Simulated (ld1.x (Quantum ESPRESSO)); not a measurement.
**Tellurium: generating and testing an ultrasoft potential**

Do these settings give a usable potential? It is generated, then checked for transferability, scattering, ghosts and hardness.

The numbers are computed with ld1.x (Quantum ESPRESSO) 7.5 (PBEsol, scalar-relativistic, spin-unpolarised reference atom).

**1. Settings**

Typed settings, in words:

- element: tellurium (Te, Z = 52)
- type: ultrasoft
- frozen core: [Ar] 3d10 4s2
- valence charge: 22
- reference configuration: 4p6 4d10 5s2 5p4
- partial waves: 5s (bound): rcut 1.75, rcutus 1.90 bohr; 5s channel at 0.75 Ry: rcut 1.75, rcutus 1.90 bohr; 4p (bound): rcut 1.05, rcutus 1.20 bohr; 5p (bound): rcut 1.05, rcutus 1.20 bohr; 4d (bound): rcut 0.70, rcutus 0.90 bohr; 4d channel at -2.45 Ry: rcut 0.70, rcutus 0.90 bohr
- local potential: all-electron potential smoothed inside 1.05 bohr (lloc = -1)
- core correction: a·sin(br)/r model core inside 0.90 bohr
- augmentation charge: PSQ, radius 0.70 bohr

**2. Generation**

The input, Te.in:

```
 &input
   title='Te', zed=52., rel=1, dft='PBESOL', iswitch=3,
   config='[Kr] 4d10 5s2 5p4',
   nld=3, rlderiv=2.05, eminld=-10.0, emaxld=5.0, deld=0.04
 /
 &inputp
   pseudotype=3, tm=.true., lloc=-1, rcloc=1.05,
   nlcc=.true., rcore=0.90,
   which_augfun='PSQ', rmatch_augfun=0.70,
   file_pseudopw='Te.UPF', file_wfcaegen='ae.wfc', file_wfcncgen='nc.wfc', file_beta='beta', file_chi='chi', file_wfcusgen='us.wfc'
 /
6
5S  1  0   2.00   0.00  1.75  1.90  0.0
5S  1  0   0.00   0.75  1.75  1.90  0.0
4P  2  1   6.00   0.00  1.05  1.20  0.0
5P  3  1   4.00   0.00  1.05  1.20  0.0
4D  3  2  10.00   0.00  0.70  0.90  0.0
4D  3  2   0.00  -2.45  0.70  0.90  0.0
 &test
   configts(1)='4p6 4d10 5s2 5p4'
 /
```

Launch:

```console
$ ld1.x < Te.in > Te.out
```

What the program wrote to Te.out (without the banner and most projector matrices):

```text
     Program LD1 v.7.5
     --------------------------- All-electron run ----------------------------

     Te
     scalar relativistic calculation

     atomic number is 52.00
     dft =PBESOL   lsd =0 sic =0 latt =0  beta=0.20 tr2=1.0E-14
     Exchange-correlation= PBESOL
                           (   1   4  10   8   0   0   0)
     mesh =1245 r(mesh) =  99.36066 a.u. xmin = -7.00 dx = 0.01250
     1 Ry =  13.60569312 eV, c = 137.03599908

     n l     nl                  e(Ry)          e(Ha)          e(eV)
     1 0     1S 1( 2.00)     -2323.5328     -1161.7664    -31613.2740
     2 0     2S 1( 2.00)      -356.3325      -178.1662     -4848.1500
     2 1     2P 1( 6.00)      -319.9262      -159.9631     -4352.8170
     3 0     3S 1( 2.00)       -70.8929       -35.4465      -964.5471
     3 1     3P 1( 6.00)       -59.0607       -29.5303      -803.5612
     4 0     4S 1( 2.00)       -12.0645        -6.0323      -164.1460
     4 1     4P 1( 6.00)        -8.3960        -4.1980      -114.2329
     3 2     3D 1(10.00)       -41.1590       -20.5795      -559.9963
     4 2     4D 1(10.00)        -3.0567        -1.5283       -41.5880
     5 0     5S 1( 2.00)        -1.1136        -0.5568       -15.1517
     5 1     5P 1( 4.00)        -0.4386        -0.2193        -5.9677

     final scf error:  2.9E-15 reached in  25 iterations

     Etot =  -13583.173909 Ry,   -6791.586954 Ha, -184808.495841 eV

     Ekin =   14230.995860 Ry,    7115.497930 Ha,  193622.562509 eV
     Encl =  -32864.785685 Ry,  -16432.392843 Ha, -447148.188587 eV
     Eh   =    5395.808825 Ry,    2697.904413 Ha,   73413.719024 eV
     Exc  =    -345.192909 Ry,    -172.596454 Ha,   -4696.588787 eV

     normalization and overlap integrals

     s(1S/1S) =  1.000000  <r> =   0.0278  <r2> =    0.0010  r(max) =   0.0178
     s(2S/2S) =  1.000000  <r> =   0.1199  <r2> =    0.0169  r(max) =   0.1014
     s(2P/2P) =  1.000000  <r> =   0.1048  <r2> =    0.0134  r(max) =   0.0810
     s(3S/3S) =  1.000000  <r> =   0.3223  <r2> =    0.1187  r(max) =   0.2934
     s(3P/3P) =  1.000000  <r> =   0.3204  <r2> =    0.1191  r(max) =   0.2861
     s(4S/4S) =  1.000000  <r> =   0.7647  <r2> =    0.6611  r(max) =   0.7038
     s(4P/4P) =  1.000000  <r> =   0.8213  <r2> =    0.7694  r(max) =   0.7399
     s(3D/3D) =  1.000000  <r> =   0.2969  <r2> =    0.1044  r(max) =   0.2372
     s(4D/4D) =  1.000000  <r> =   0.9725  <r2> =    1.1127  r(max) =   0.8076
     s(5S/5S) =  1.000000  <r> =   2.0831  <r2> =    4.9312  r(max) =   1.7972
     s(5P/5P) =  1.000000  <r> =   2.6634  <r2> =    8.2277  r(max) =   2.1679

     ------------------------ End of All-electron run ------------------------

     --------------------- Generating US pseudopotential ---------------------

      Generating local potential from pseudized AE potential:
      Matching radius rcloc =   1.0500

      Local pseudo, rcloc= 1.050 Estimated cut-off energy=    22.58 Ry

      Computing core charge for nlcc:

       r > 0.90 : true rho core
       r < 0.90 : rho core = a sin(br)/r    a=   5.52  b=   2.88

      Integrated core pseudo-charge :   2.38
      Wfc-us  5S rcutus= 1.913  Estimated cut-off energy=    12.48 Ry
      Wfc-us  5S rcutus= 1.913  Estimated cut-off energy=    15.89 Ry
      Wfc-us  4P rcutus= 1.190  Estimated cut-off energy=    59.62 Ry
      Wfc-us  5P rcutus= 1.190  Estimated cut-off energy=   107.43 Ry
      Wfc-us  4D rcutus= 0.904  Estimated cut-off energy=   137.97 Ry
      Wfc-us  4D rcutus= 0.904  Estimated cut-off energy=   139.21 Ry

     Q pseudized with Bessel functions
     Expected ecutrho=     795.3051 due to l1=  2   l2=  2

     ------------------- End of pseudopotential generation -------------------

     [... the all-electron block is printed once more ...]


     Computing logarithmic derivative in   2.04936
     Computing logarithmic derivative in   2.04936
     Computing the partial wave expansion
     R is outside the sphere for l=    0 j= 0.00
     R is outside the sphere for l=    0 j= 0.00
     R is outside the sphere for l=    1 j= 0.00
     R is outside the sphere for l=    1 j= 0.00
     R is outside the sphere for l=    2 j= 0.00
     R is outside the sphere for l=    2 j= 0.00

     ---------------------- Testing the pseudopotential ----------------------

     Te
     scalar relativistic calculation

     atomic number is 52.00   valence charge is 22.00
     dft =PBESOL   lsd =0 sic =0 latt =0  beta=0.20 tr2=1.0E-14
     mesh =1245 r(mesh) =  99.36066 xmin = -7.00 dx = 0.01250

     n l     nl             e AE (Ry)        e PS (Ry)    De AE-PS (Ry)
     2 1     4P   1( 6.00)       -8.39596       -8.39572       -0.00025
     3 2     4D   1(10.00)       -3.05666       -3.05650       -0.00016
     1 0     5S   1( 2.00)       -1.11363       -1.11359       -0.00004
     3 1     5P   1( 4.00)       -0.43862       -0.43856       -0.00005

     eps = 4.5E-15  iter =  6

     Etot =  -13583.173909 Ry,   -6791.586954 Ha, -184808.495841 eV
     Etotps =  -433.452854 Ry,    -216.726427 Ha,   -5897.426514 eV

     Ekin =     208.126751 Ry,     104.063375 Ha,    2831.708698 eV
     Encl =    -962.554018 Ry,    -481.277009 Ha,  -13096.214581 eV
     Ehrt =     354.383117 Ry,     177.191558 Ha,    4821.627934 eV
     Ecxc =     -41.497202 Ry,     -20.748601 Ha,    -564.598202 eV
     (Ecc =      -3.121771 Ry,      -1.560885 Ha,     -42.473854 eV)
     Epseu=       8.088499 Ry,       4.044250 Ha,     110.049638 eV

     ---------------------- End of pseudopotential test ----------------------
```

Wall time 2.8 s (1 thread of Neoverse-V1, shared host). (Generation and the later configuration tests together.)

All-electron and pseudo partial waves u(r) = r·R(r), from the program's wave files:

```tsv
r (bohr)	5s AE	5s PS
0.095	-0.1591	0.0537
0.190	0.1994	0.1076
0.285	0.2185	0.1618
0.380	-0.0350	0.2163
0.475	-0.2787	0.2712
0.570	-0.3942	0.3262
0.665	-0.3774	0.3812
0.760	-0.2677	0.4357
0.855	-0.1084	0.4892
0.950	0.0668	0.5410
1.045	0.2358	0.5904
1.140	0.3862	0.6366
1.235	0.5124	0.6786
1.330	0.6129	0.7157
1.425	0.6887	0.7469
1.520	0.7423	0.7714
1.615	0.7765	0.7887
1.710	0.7945	0.7981
1.805	0.7987	0.7992
1.900	0.7920	0.7920
1.995	0.7766	0.7766
2.090	0.7544	0.7544
2.185	0.7272	0.7272
2.280	0.6964	0.6964
2.375	0.6631	0.6631
2.470	0.6283	0.6283
```

**3. Transferability test**

The input, Te.test.in:

```
 &input
   title='Te', zed=52., rel=1, dft='PBESOL', iswitch=2,
   config='[Kr] 4d10 5s2 5p4'
 /
 &test
   file_pseudo='Te.UPF', nconf=8,
   configts(1)='4p6 4d10 5s2 5p4',
   configts(2)='4p6 4d10 5s2 5p3',
   configts(3)='4p6 4d10 5s2 5p2',
   configts(4)='4p6 4d10 5s2 5p1',
   configts(5)='4p6 4d10 5s0 5p6',
   configts(6)='4p6 4d9 5s2 5p4',
   configts(7)='4p6 4d10 5s1 5p5',
   configts(8)='4p6 4d10 5s2 5p4.3'
 /
```

Launch:

```console
$ ld1.x < Te.test.in > Te.test.out
```

Te.test.out, the pseudopotential blocks:

```text
     ---------------------- Testing the pseudopotential ----------------------

     Te
     scalar relativistic calculation

     atomic number is 52.00   valence charge is 22.00
     dft =PBESOL   lsd =0 sic =0 latt =0  beta=0.20 tr2=1.0E-14
     mesh =1245 r(mesh) =  99.36066 xmin = -7.00 dx = 0.01250

     n l     nl             e AE (Ry)        e PS (Ry)    De AE-PS (Ry)
     2 1     4P   1( 6.00)       -8.39596       -8.39572       -0.00025
     3 2     4D   1(10.00)       -3.05666       -3.05650       -0.00016
     1 0     5S   1( 2.00)       -1.11363       -1.11359       -0.00004
     3 1     5P   1( 4.00)       -0.43862       -0.43856       -0.00005

     eps = 4.1E-15  iter =  6

     Etot =  -13583.173909 Ry,   -6791.586954 Ha, -184808.495841 eV
     Etotps =  -433.452854 Ry,    -216.726427 Ha,   -5897.426514 eV

     Ekin =     208.126751 Ry,     104.063375 Ha,    2831.708698 eV
     Encl =    -962.554018 Ry,    -481.277009 Ha,  -13096.214582 eV
     Ehrt =     354.383117 Ry,     177.191558 Ha,    4821.627934 eV
     Ecxc =     -41.497202 Ry,     -20.748601 Ha,    -564.598202 eV
     (Ecc =      -3.121771 Ry,      -1.560885 Ha,     -42.473854 eV)
     Epseu=       8.088499 Ry,       4.044250 Ha,     110.049638 eV

     ---------------------- End of pseudopotential test ----------------------

     ---------------------- Testing the pseudopotential ----------------------

     Te
     [...]
     n l     nl             e AE (Ry)        e PS (Ry)    De AE-PS (Ry)
     2 1     4P   1( 6.00)       -9.06222       -9.06209       -0.00012
     3 2     4D   1(10.00)       -3.72087       -3.72085       -0.00001
     1 0     5S   1( 2.00)       -1.72772       -1.72757       -0.00015
     3 1     5P   1( 3.00)       -1.00816       -1.00812       -0.00004

     eps = 4.5E-16  iter = 11

     Etot =  -13582.457072 Ry,   -6791.228536 Ha, -184798.742778 eV
     Etotps =  -432.735890 Ry,    -216.367945 Ha,   -5887.671718 eV
     dEtot_ae =       0.716837 Ry
     dEtot_ps =       0.716964 Ry,   Delta E=      -0.000127 Ry

     [...]
     ---------------------- End of pseudopotential test ----------------------

     ---------------------- Testing the pseudopotential ----------------------

     Te
     [...]
     n l     nl             e AE (Ry)        e PS (Ry)    De AE-PS (Ry)
     2 1     4P   1( 6.00)       -9.82503       -9.82515        0.00012
     3 2     4D   1(10.00)       -4.47959       -4.47986        0.00027
     1 0     5S   1( 2.00)       -2.41080       -2.41050       -0.00030
     3 1     5P   1( 2.00)       -1.64323       -1.64324        0.00002

     eps = 8.7E-15  iter = 15

     Etot =  -13581.136391 Ry,   -6790.568195 Ha, -184780.773992 eV
     Etotps =  -431.414877 Ry,    -215.707438 Ha,   -5869.698418 eV
     dEtot_ae =       2.037518 Ry
     dEtot_ps =       2.037977 Ry,   Delta E=      -0.000459 Ry

     [...]
     ---------------------- End of pseudopotential test ----------------------

     ---------------------- Testing the pseudopotential ----------------------

     Te
     [...]
     n l     nl             e AE (Ry)        e PS (Ry)    De AE-PS (Ry)
     2 1     4P   1( 6.00)      -10.66661      -10.66712        0.00051
     3 2     4D   1(10.00)       -5.31472       -5.31546        0.00074
     1 0     5S   1( 2.00)       -3.14526       -3.14475       -0.00051
     3 1     5P   1( 1.00)       -2.32733       -2.32749        0.00016

     eps = 5.4E-15  iter = 22

     Etot =  -13579.155171 Ry,   -6789.577586 Ha, -184753.818130 eV
     Etotps =  -429.433051 Ry,    -214.716525 Ha,   -5842.734302 eV
     dEtot_ae =       4.018738 Ry
     dEtot_ps =       4.019803 Ry,   Delta E=      -0.001066 Ry

     [...]
     ---------------------- End of pseudopotential test ----------------------

     ---------------------- Testing the pseudopotential ----------------------

     Te
     [...]
     n l     nl             e AE (Ry)        e PS (Ry)    De AE-PS (Ry)
     2 1     4P   1( 6.00)       -8.59777       -8.59655       -0.00123
     3 2     4D   1(10.00)       -3.25005       -3.24893       -0.00112
     1 0     5S   1( 0.00)       -1.22087       -1.22210        0.00123
     3 1     5P   1( 6.00)       -0.51712       -0.51702       -0.00009

     eps = 2.4E-15  iter = 17

     Etot =  -13581.794612 Ry,   -6790.897306 Ha, -184789.729551 eV
     Etotps =  -432.072254 Ry,    -216.036127 Ha,   -5878.642492 eV
     dEtot_ae =       1.379297 Ry
     dEtot_ps =       1.380600 Ry,   Delta E=      -0.001303 Ry

     [...]
     ---------------------- End of pseudopotential test ----------------------

     ---------------------- Testing the pseudopotential ----------------------

     Te
     [...]
     n l     nl             e AE (Ry)        e PS (Ry)    De AE-PS (Ry)
     2 1     4P   1( 6.00)       -9.60459       -9.60675        0.00216
     3 2     4D   1( 9.00)       -4.20259       -4.20427        0.00167
     1 0     5S   1( 2.00)       -1.88874       -1.88810       -0.00064
     3 1     5P   1( 4.00)       -1.11519       -1.11531        0.00012

     eps = 5.8E-15  iter = 21

     Etot =  -13579.558180 Ry,   -6789.779090 Ha, -184759.301342 eV
     Etotps =  -429.835294 Ry,    -214.917647 Ha,   -5848.207104 eV
     dEtot_ae =       3.615729 Ry
     dEtot_ps =       3.617560 Ry,   Delta E=      -0.001831 Ry

     [...]
     ---------------------- End of pseudopotential test ----------------------

     ---------------------- Testing the pseudopotential ----------------------

     Te
     [...]
     n l     nl             e AE (Ry)        e PS (Ry)    De AE-PS (Ry)
     2 1     4P   1( 6.00)       -8.49895       -8.49802       -0.00093
     3 2     4D   1(10.00)       -3.15546       -3.15467       -0.00080
     1 0     5S   1( 1.00)       -1.16895       -1.16944        0.00049
     3 1     5P   1( 5.00)       -0.47910       -0.47899       -0.00010

     eps = 5.2E-15  iter = 16

     Etot =  -13582.491441 Ry,   -6791.245721 Ha, -184799.210392 eV
     Etotps =  -432.770054 Ry,    -216.385027 Ha,   -5888.136554 eV
     dEtot_ae =       0.682468 Ry
     dEtot_ps =       0.682799 Ry,   Delta E=      -0.000332 Ry

     [...]
     ---------------------- End of pseudopotential test ----------------------

     ---------------------- Testing the pseudopotential ----------------------

     Te
     [...]
     n l     nl             e AE (Ry)        e PS (Ry)    De AE-PS (Ry)
     2 1     4P   1( 6.00)       -8.21948       -8.21921       -0.00027
     3 2     4D   1(10.00)       -2.88044       -2.88026       -0.00018
     1 0     5S   1( 2.00)       -0.94720       -0.94718       -0.00001
     3 1     5P   1( 4.30)       -0.28440       -0.28436       -0.00005

     eps = 4.9E-15  iter =  8

     Etot =  -13583.282113 Ry,   -6791.641056 Ha, -184809.968027 eV
     Etotps =  -433.561068 Ry,    -216.780534 Ha,   -5898.898838 eV
     dEtot_ae =      -0.108204 Ry
     dEtot_ps =      -0.108214 Ry,   Delta E=       0.000010 Ry

     [...]
     ---------------------- End of pseudopotential test ----------------------
```

Energies count from the reference configuration 4p6 4d10 5s2 5p4; the error is all-electron less pseudo.

| valence configuration | charge | ΔE all-electron (eV) | error AE − PS (meV) |
| --- | --- | --- | --- |
| 4p6 4d10 5s2 5p3 | +1 | 9.753 | -1.7 |
| 4p6 4d10 5s2 5p2 | +2 | 27.722 | -6.2 |
| 4p6 4d10 5s2 5p1 | +3 | 54.678 | -15 |
| 4p6 4d10 5s0 5p6 | 0 | 18.766 | -18 |
| 4p6 4d9 5s2 5p4 | +1 | 49.194 | -25 |
| 4p6 4d10 5s1 5p5 | 0 | 9.285 | -4.5 |
| 4p6 4d10 5s2 5p4.3 | -0.3 | -1.472 | +0.1 |

**4. Does it scatter like the atom?**

Taken from the files of the generation run. The phase is arctan(r·u′/u) with u = r·R, unwrapped, with energies in Ry. A pole is an energy at which the radial function vanishes at the test radius. The pseudo phase is shifted by a multiple of π to meet the all-electron one at the reference energy. Levels narrower than the energy grid can be missing from the poles. The last column is the largest difference on the grid between −1 and +1 Ry.

```tsv
channel	radius (bohr)	reference (Ry)	poles AE	poles PS	window around the reference with phases within 0.05 rad (Ry)	largest difference near zero (rad)
s	2.05	-1.11	2.14	2.14	the whole range	0.000
p	2.05	-0.44	-8.35, 4.03	-8.35, 4.03	the whole range	0.000
d	2.05	-3.06	-2.85	-2.85	the whole range	0.002
```

Phases (rad) along the scan:

```tsv
E (Ry)	d AE	d PS	p AE	p PS
-10.00	1.411	1.411	1.396	1.396
-9.52	1.407	1.407	1.387	1.387
-9.04	1.402	1.402	1.371	1.371
-8.56	1.397	1.397	1.275	1.275
-8.08	1.391	1.391	-1.718	-1.718
-7.60	1.384	1.384	-1.748	-1.748
-7.12	1.377	1.377	-1.763	-1.763
-6.64	1.368	1.368	-1.775	-1.775
-6.16	1.358	1.358	-1.786	-1.786
-5.68	1.345	1.345	-1.800	-1.799
-5.20	1.329	1.329	-1.814	-1.814
-4.72	1.307	1.307	-1.831	-1.831
-4.24	1.270	1.270	-1.851	-1.851
-3.76	1.183	1.183	-1.876	-1.876
-3.28	0.420	0.420	-1.908	-1.908
-2.80	-1.605	-1.605	-1.950	-1.950
-2.32	-1.738	-1.738	-2.007	-2.007
-1.84	-1.794	-1.794	-2.093	-2.093
-1.36	-1.837	-1.837	-2.231	-2.231
-0.88	-1.880	-1.881	-2.477	-2.477
-0.40	-1.931	-1.931	-2.942	-2.941
0.08	-1.996	-1.997	-3.588	-3.587
0.56	-2.090	-2.091	-4.057	-4.057
1.04	-2.236	-2.239	-4.307	-4.307
1.52	-2.490	-2.497	-4.447	-4.447
2.00	-2.945	-2.959	-4.535	-4.535
2.48	-3.552	-3.569	-4.596	-4.596
2.96	-4.003	-4.015	-4.641	-4.641
3.44	-4.254	-4.263	-4.677	-4.676
3.92	-4.399	-4.405	-4.706	-4.706
4.40	-4.491	-4.495	-4.732	-4.732
4.88	-4.554	-4.558	-4.756	-4.755
```

**5. Plane-wave convergence, by spherical Bessel functions**

This step uses the generator's waves and projectors in a separate script. Basis: spherical Bessel functions vanishing at 20 bohr, q² up to the cutoff; potential fixed at the reference.

All-electron valence levels (Ry): 5s -1.1136, 4p -8.3960, 5p -0.4386, 4d -3.0567. The lowest levels of each channel (Ry) by cutoff; the last column sums, over occupied levels, occupation times the distance from the level at 400 Ry. A positive value at high cutoff is not a bound level.

```tsv
cutoff (Ry)	s #1	s #2	p #1	p #2	d #1	f #1	Σ f·Δε (mRy)
8	-1.1119	-0.0322	-4.1295	-0.0860	-0.1131	0.1133	56450.6
21	-24.0216	-1.1135	-7.6250	-0.3004	-1.1249	0.1133	24499.2
50	-38.7763	-1.1136	-8.3870	-0.4123	-2.6080	0.1133	4648.9
90	-39.6563	-1.1137	-8.3954	-0.4380	-3.0226	0.1133	348.8
140	-39.6925	-1.1137	-8.3959	-0.4386	-3.0560	0.1133	9.3
180	-39.6936	-1.1137	-8.3960	-0.4386	-3.0562	0.1133	6.6
260	-39.6936	-1.1137	-8.3960	-0.4386	-3.0568	0.1133	0.9
350	-39.6936	-1.1137	-8.3960	-0.4386	-3.0568	0.1133	0.1
400	-39.6936	-1.1137	-8.3960	-0.4386	-3.0568	0.1133	0.0
```

The sum stays within 10 mRy from 140 Ry and within 1 mRy from 260 Ry. The sum leaves out empty levels, which can need more. Ghost test: ghost state, bound below the all-electron valence or empty levels of the same l: s at -540.1 eV.

**6. Outcome**

| quantity | value |
| --- | --- |
| cutoffs for 10 and 1 mRy, occupied levels | 140 Ry and 260 Ry |
| bound ghosts | s at -540.06 eV |
| largest test error (AE − PS) | -25 meV, for 4p6 4d9 5s2 5p4 |
| largest phase difference near zero energy, channels read | 0.002 rad |
| lowest eigenvalue of the overlap (Bessel basis) | 0.048 (p) |
| density cutoff estimated by the generator | 795 Ry |

**Reading.** A bound ghost (s) makes it unfit for use: electrons can fall into a state that the atom doesn't have. The worst unpolarised test, 4p6 4d9 5s2 5p4, is off by 25 meV on 49.2 eV; by total energies transferability rates as good. Atomic tests can pass in spite of a ghost, since they solve only for the levels asked. By its cutoff, 140 Ry for the looser tolerance, it is very hard. The slowest occupied level is 4d: taken alone it needs 140 Ry to come within 1 mRy, against 90 Ry for 5p. Near zero energy the phases of the channels with partial waves agree within 0.002 rad. These are tests on the free atom; a crystal test is still owed.
